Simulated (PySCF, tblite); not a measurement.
**C4H10Ge2O2: geometry, infrared bands and NMR shifts**

What infrared bands and NMR shifts should C4H10Ge2O2 (`O=C1OC[C@H]1[CH]([GeH3])[GeH3]`) show?

The runs use tblite 0.8.0 and PySCF 2.14.0, with density-fitted response routines of our own; the level of theory stands in each step. All values are computed, except where a source is named. Atoms count from 0, in the outputs and in this text.

### 1 Starting geometry

18 atoms, charge 0, multiplicity 1; geometry from: force field or distance geometry start.

Bonds of the start (Å): O0–C1 1.27, C1–O2 1.40, O2–C3 1.42, C3–C4 1.50, C4–C5 1.49, C5–Ge6 1.93, C5–Ge7 1.93, C4–C1 1.47, C3–H8 1.09, C3–H9 1.12, C4–H10 1.11, C5–H11 1.13, Ge6–H12 1.58, Ge6–H13 1.54, Ge6–H14 1.52, Ge7–H15 1.53, Ge7–H16 1.58, Ge7–H17 1.55.

### 2 Optimising the geometry with GFN2-xTB

What the job is given:

```
{"job": {"kind": "relax", "xc": "GFN2-xTB", "basis": "xTB"}, "charge": 0, "multiplicity": 1}
O      1.369500    -0.679800    -2.067500
C      1.581800    -0.347700    -0.863100
O      2.696400     0.239500    -0.251700
C      1.792100     0.825900     0.671500
C      0.945000    -0.392400     0.464700
C     -0.531000    -0.233600     0.560500
Ge    -1.397300    -1.647700    -0.435300
Ge    -1.218400     1.455000    -0.086000
H      1.443200     1.781700     0.285900
H      2.250600     0.895000     1.691700
H      1.284800    -1.227500     1.105300
H     -0.873600    -0.314000     1.633500
H     -1.361100    -2.906900     0.512500
H     -2.845800    -1.232200    -0.747300
H     -0.594300    -1.895900    -1.705700
H     -0.660900     2.683400     0.644900
H     -2.766200     1.442600     0.208200
H     -1.123600     1.560700    -1.634000
```

Run with:

```bash
$ OMP_NUM_THREADS=1 python probes_run.py task.json out
```

This one command runs all jobs of the session in turn.

Standard output:

```text
step      E/eV     max force
  0    -695.55779    5.687
  1    -695.90756    8.491
  2    -696.26640    1.506
  3    -696.37767    1.048
  4    -696.44679    0.445
  5    -696.46702    0.460
  6    -696.53802    0.689
  7    -696.58731    0.624
  8    -696.63330    0.520
  9    -696.65683    0.389
 10    -696.68196    0.342
 11    -696.70205    0.428
 12    -696.72374    0.401
 13    -696.74072    0.284
 14    -696.75545    0.298
 15    -696.76877    0.299
 16    -696.78334    0.337
 17    -696.79618    0.236
 18    -696.80410    0.174
 19    -696.80945    0.181
 20    -696.81396    0.157
 21    -696.81789    0.150
 22    -696.82146    0.171
 23    -696.82483    0.344
 24    -696.82896    0.211
 25    -696.83422    0.164
 26    -696.83805    0.181
 27    -696.84060    0.152
 28    -696.84321    0.168
 29    -696.84529    0.163
 30    -696.84701    0.106
 31    -696.84854    0.110
 32    -696.85051    0.115
 33    -696.85352    0.172
 34    -696.85759    0.177
 35    -696.86174    0.144
 36    -696.86520    0.163
 37    -696.86732    0.225
 38    -696.87135    0.135
 39    -696.87487    0.148
 40    -696.87886    0.201
 41    -696.88376    0.203
 42    -696.89033    0.254
 43    -696.89711    0.237
 44    -696.90297    0.199
 45    -696.90782    0.162
 46    -696.91210    0.185
 47    -696.91507    0.254
 48    -696.92161    0.200
 49    -696.92508    0.119
 50    -696.92835    0.096
 51    -696.92998    0.113
 52    -696.93367    0.130
 53    -696.93562    0.086
 54    -696.93681    0.076
 55    -696.93759    0.085
 56    -696.93843    0.079
 57    -696.93920    0.053
 58    -696.93991    0.059
 59    -696.94054    0.052
 60    -696.94116    0.054
 61    -696.94181    0.058
 62    -696.94252    0.065
 63    -696.94331    0.063
 64    -696.94411    0.058
 65    -696.94481    0.057
 66    -696.94534    0.067
 67    -696.94581    0.053
 68    -696.94628    0.055
 69    -696.94678    0.069
 70    -696.94724    0.057
 71    -696.94764    0.055
 72    -696.94802    0.047
 73    -696.94841    0.055
 74    -696.94874    0.050
 75    -696.94895    0.026
 76    -696.94906    0.024
 77    -696.94916    0.028
 78    -696.94933    0.044
 79    -696.94960    0.051
 80    -696.94992    0.045
 81    -696.95018    0.036
 82    -696.95032    0.022
 83    -696.95043    0.032
 84    -696.95060    0.036
 85    -696.95090    0.052
 86    -696.95120    0.049
 87    -696.95143    0.033
 88    -696.95159    0.032
 89    -696.95175    0.036
 90    -696.95198    0.048
 91    -696.95228    0.052
 92    -696.95260    0.047
 93    -696.95289    0.051
 94    -696.95310    0.035
 95    -696.95326    0.029
 96    -696.95342    0.031
 97    -696.95365    0.046
 98    -696.95397    0.055
 99    -696.95433    0.042
100    -696.95467    0.036
101    -696.95492    0.029
102    -696.95512    0.037
103    -696.95531    0.043
104    -696.95550    0.040
105    -696.95574    0.036
106    -696.95606    0.049
107    -696.95632    0.055
108    -696.95656    0.040
109    -696.95671    0.024
110    -696.95682    0.022
111    -696.95692    0.020
112    -696.95703    0.023
113    -696.95714    0.023
114    -696.95721    0.026
115    -696.95727    0.025
116    -696.95734    0.025
117    -696.95745    0.025
118    -696.95753    0.020
119    -696.95757    0.013
120    -696.95759    0.011
121    -696.95761    0.011
122    -696.95765    0.016
123    -696.95770    0.018
124    -696.95774    0.015
125    -696.95776    0.008
```

Relaxation path: (not every step is listed)

```csv
step,energy from step 0 (eV),largest force (eV/Å)
0,0.0000,5.6872
1,-0.3498,8.4913
2,-0.7086,1.5064
3,-0.8199,1.0478
4,-0.8890,0.4453
5,-0.9092,0.4595
6,-0.9802,0.6887
7,-1.0295,0.6243
8,-1.0755,0.5201
19,-1.2517,0.1811
30,-1.2892,0.1060
41,-1.3260,0.2029
52,-1.3759,0.1300
63,-1.3855,0.0635
74,-1.3910,0.0501
85,-1.3931,0.0524
96,-1.3956,0.0313
107,-1.3985,0.0546
118,-1.3997,0.0200
120,-1.3998,0.0110
121,-1.3998,0.0106
122,-1.3999,0.0158
123,-1.3999,0.0180
124,-1.3999,0.0148
125,-1.4000,0.0082
```

Close pairs (by a distance rule), those that changed most:

```csv
bond,before (Å),after (Å),change (Å)
Ge6–H12,1.576,1.498,-0.079
Ge7–H16,1.576,1.497,-0.079
O0–C1,1.267,1.190,-0.077
Ge7–H17,1.554,1.488,-0.067
C5–Ge6,1.934,1.994,+0.060
C5–Ge7,1.934,1.984,+0.050
C1–O2,1.400,1.353,-0.047
Ge6–H14,1.523,1.484,-0.039
```

The next job starts from the end point, and lists it.

### 3 Harmonic vibrations with GFN2-xTB

What the job is given:

```
{"job": {"kind": "ir", "xc": "GFN2-xTB", "basis": "xTB"}, "charge": 0, "multiplicity": 1}
O      1.214614    -0.814661    -1.785125
C      1.415655    -0.247894    -0.757780
O      2.096831     0.892576    -0.499522
C      1.816918     0.798517     0.912861
C      0.910112    -0.411166     0.647463
C     -0.587505    -0.178687     0.584508
Ge    -1.394248    -1.708863    -0.407805
Ge    -1.077923     1.472444    -0.400741
H      1.341644     1.701666     1.294675
H      2.730546     0.582706     1.469349
H      1.168885    -1.334325     1.169728
H     -1.006524    -0.136703     1.594326
H     -0.638735    -2.958143    -0.073916
H     -2.804336    -1.892665     0.074831
H     -1.441705    -1.522972    -1.879654
H     -0.483112     2.713941     0.202895
H     -2.564126     1.629916    -0.317560
H     -0.705749     1.420632    -1.840191
```

Standard output:

```text
mode    cm-1     km/mol
  1      17.3      3.37
  2      67.7      7.59
  3      95.7      0.76
  4     118.5      0.65
  5     132.1      0.53
  6     164.8      6.74
  7     199.3      0.42
  8     272.8      3.97
  9     345.9      4.76
 10     442.8     18.51
 11     486.6     13.83
 12     497.6     13.28
 13     511.8      4.79
 14     539.3     79.53
 15     611.5    123.86
 16     673.2    123.67
 17     720.6    146.72
 18     757.7     28.50
 19     762.2    389.74
 20     802.4    239.78
 21     839.0     71.98
 22     854.1    119.12
 23     867.3    106.53
 24     877.2     99.81
 25     895.1      4.45
 26     943.3      8.26
 27    1011.3     27.50
 28    1027.2     63.45
 29    1059.8      7.76
 30    1080.1     55.95
 31    1096.4     18.22
 32    1112.3    158.17
 33    1142.2      7.17
 34    1222.3      5.17
 35    1238.4     45.81
 36    1276.4     11.50
 37    1455.3      5.33
 38    1866.2    448.05
 39    1957.8    247.07
 40    1969.5    229.09
 41    2043.0    204.34
 42    2055.9    654.20
 43    2111.6    207.38
 44    2133.7    471.92
 45    2903.9     41.33
 46    2947.6     26.59
 47    2977.9     30.22
 48    2989.3     19.06
```

Which atoms move in the most intense modes:

```csv
cm⁻¹,km/mol,atoms
762,389.7,"H12 23 %, H13 21 %, H14 18 %, H17 12 %"
802,239.8,"H15 25 %, H17 25 %, H16 16 %, H12 13 %"
1866,448.1,"C1 65 %, O0 33 %"
1958,247.1,"H15 74 %, H16 17 %"
1970,229.1,"H13 57 %, H12 36 %"
2056,654.2,"H16 46 %, H12 20 %, H13 15 %, H15 14 %"
2112,207.4,"H17 77 %, H14 10 %"
2134,471.9,H14 81 %
```

### 4 Shielding tensors: PBE0/pcSseg-1

Same as in step 3 but for these lines:

```diff
@@ -1,2 +1,2 @@
-{"job": {"kind": "ir", "xc": "GFN2-xTB", "basis": "xTB"}, "charge": 0, "multiplicity": 1}
+{"job": {"kind": "nmr", "xc": "PBE0", "basis": "pcSseg-1"}, "charge": 0, "multiplicity": 1}
 O      1.214614    -0.814661    -1.785125
```

With the program's defaults for keys left out, this is: GIAO PBE0/pcSseg-1 NMR shielding, non-relativistic, gas phase.

Standard output:

```text
coarse grid: 70632 points
cycle   1  E = -4461.2998009538  dE = -2.313e-02  |g| = 1.453e+00  |ddm| = 4.106e+00
cycle   2  E = -4460.9218071543  dE =  3.780e-01  |g| = 1.991e+00  |ddm| = 2.090e+00
cycle   3  E = -4461.4658034160  dE = -5.440e-01  |g| = 5.013e-01  |ddm| = 1.657e+00
cycle   4  E = -4461.5079323244  dE = -4.213e-02  |g| = 1.320e-01  |ddm| = 3.852e-01
cycle   5  E = -4461.5102060505  dE = -2.274e-03  |g| = 5.288e-02  |ddm| = 1.014e-01
cycle   6  E = -4461.5106713732  dE = -4.653e-04  |g| = 8.733e-03  |ddm| = 3.461e-02
cycle   7  E = -4461.5106810481  dE = -9.675e-06  |g| = 3.195e-03  |ddm| = 8.601e-03
cycle   8  E = -4461.5106836017  dE = -2.554e-06  |g| = 7.033e-04  |ddm| = 3.677e-03
final grid: 147048 points
cycle   9  E = -4461.5106879012  dE =  1.177e-07  |g| = 1.208e-03  |ddm| = 2.870e-03
cycle  10  E = -4461.5106871631  dE =  7.381e-07  |g| = 2.286e-03  |ddm| = 2.719e-03
cycle  11  E = -4461.5106882022  dE = -1.039e-06  |g| = 2.430e-04  |ddm| = 1.692e-03
cycle  12  E = -4461.5106882140  dE = -1.182e-08  |g| = 2.579e-05  |ddm| = 2.081e-04
cycle  13  E = -4461.5106882141  dE = -1.410e-10  |g| = 1.003e-05  |ddm| = 3.219e-05
converged SCF energy = -4461.5106882141

GIAO shielding tensors (ppm)
atom      isotropic    diamagn.    paramagn.     s11        s22        s33       span
  0 O      -93.798     402.720    -496.519   -323.670   -175.377    217.651    541.321
  1 C        8.432     255.419    -246.986    -97.139     51.510     70.926    168.064
  2 O       60.748     402.208    -341.460   -149.019     95.895    235.369    384.387
  3 C      119.743     251.020    -131.277     94.506    115.552    149.170     54.665
  4 C      130.744     252.327    -121.583    107.035    134.834    150.363     43.328
  5 C      180.329     251.198     -70.869    165.423    180.392    195.172     29.749
  6 Ge    1534.612    2755.829   -1221.217   1430.083   1498.888   1674.863    244.781
  7 Ge    1568.746    2756.516   -1187.770   1466.483   1548.860   1690.896    224.414
  8 H       27.490      31.051      -3.561     23.681     27.725     31.063      7.381
  9 H       27.323      29.233      -1.910     24.269     25.076     32.624      8.356
 10 H       27.978      32.227      -4.249     22.706     28.101     33.127     10.422
 11 H       30.566      32.509      -1.944     26.231     26.961     38.506     12.275
 12 H       27.996      29.887      -1.891     21.154     23.118     39.717     18.563
 13 H       28.017      29.656      -1.639     20.882     22.818     40.350     19.468
 14 H       27.684      29.870      -2.186     20.855     23.984     38.212     17.357
 15 H       27.913      30.065      -2.152     20.397     23.267     40.075     19.677
 16 H       28.288      29.867      -1.579     20.854     23.600     40.411     19.556
 17 H       28.123      30.084      -1.961     21.412     24.131     38.825     17.414
```

Wall time 1.7 min (1 thread of Arm Neoverse N1, shared host); peak memory 1.1 GiB.

The references, computed at this level on geometries of the same kind, shield at (ppm): ¹H TMS 31.72, ¹³C TMS 186.9, ¹⁷O H2O 336.1, ⁷³Ge GeMe4 1331. Their shielding less the atom's gives the shift. The references are single molecules in the gas phase, so shifts against H2O, NH3, PH3, H3PO4 or CFCl3 are not on the usual liquid scales and can be off by tens of ppm. Atoms listed in one row are averaged.

```csv
atoms,environment,σ (ppm),δ (ppm)
C1,ester carbonyl carbon,8.4,178.5
C3,sp3 CH2 bonded to O,119.7,67.2
C4,sp3 CH α to a carbonyl,130.7,56.2
C5,sp3 CH bonded to 2 Ge,180.3,6.6
H9,hydrogen on an sp3 CH2 bonded to O,27.32,4.39
H8,hydrogen on an sp3 CH2 bonded to O,27.49,4.23
"H12, H13, H14",hydrogen on a germanium bonded to C,27.90,3.82
H10,hydrogen on an sp3 CH α to a carbonyl,27.98,3.74
"H15, H16, H17",hydrogen on a germanium bonded to C,28.11,3.61
H11,hydrogen on an sp3 CH bonded to 2 Ge,30.57,1.15
O0,ester carbonyl oxygen,-93.8,429.9
O2,ester alkoxy oxygen,60.7,275.3
Ge6,"germanium bonded to C, 3 H",1535,-204
Ge7,"germanium bonded to C, 3 H",1569,-238
```

The run also stored atomic charges by several schemes (e):

```csv
atoms,Mulliken,IAO,Hirshfeld,ESP fit
O0,-0.36,-0.41,-0.22,-0.48
C1,0.54,0.53,0.20,0.69
O2,-0.42,-0.35,-0.11,-0.39
C3,0.17,-0.06,0.01,0.19
C4,-0.35,-0.19,-0.05,-0.28
C5,-0.72,-0.56,-0.17,-0.24
Ge6,0.28,0.48,0.29,0.19
Ge7,0.21,0.44,0.28,0.09
```

Mayer bond orders: O0–C1 2.00, C1–O2 1.05, O2–C3 0.87, C3–C4 0.99, C4–C5 0.95, C5–Ge6 0.84, C5–Ge7 0.87, C4–C1 0.94.

Ring of atoms C1, O2, C3, C4: NICS(0) -3.3, NICS(1) -2.4, NICS(1)zz -6.1 ppm (means of both faces).

The two faces differ (NICS(1)zz -3.4 and -8.8 ppm).

### 5 Results

| quantity | value |
| --- | --- |
| strongest single infrared mode (GFN2-xTB) | 2056 cm⁻¹, 654 km/mol |
| zero-point energy (GFN2-xTB) | 74.6 kcal/mol |
| ¹³C shifts against TMS (PBE0/pcSseg-1) | 178.5, 67.2, 56.2, 6.6 ppm |
| ¹H shifts against TMS (PBE0/pcSseg-1, means over atoms taken as alike) | 4.39, 4.23, 3.82, 3.74, 3.61, 1.15 ppm |
| ¹⁷O shifts against H2O (PBE0/pcSseg-1) | 429.9, 275.3 ppm |
| ⁷³Ge shifts against GeMe4 (PBE0/pcSseg-1) | -204, -238 ppm |

**Reading.** The optimisation took 125 steps and gained 1.400 eV; among the close pairs (by a distance rule), Ge6–H12 changed most, from 1.576 to 1.498 Å. All 48 modes are real, so the xTB geometry is a minimum. The strongest single mode, at 2056 cm⁻¹, is spread over several atoms, H16, H12, H13, H15 among them. GFN2-xTB is a fitted tight-binding method: band positions and strengths are rough. Its intensities can rank the bands wrongly. At PBE0/pcSseg-1: The widest tensor belongs to O0: span 541 ppm, with a paramagnetic part of -497 ppm. Spin-orbit coupling is left out, which matters for shieldings and couplings at and beside the heavy atoms.
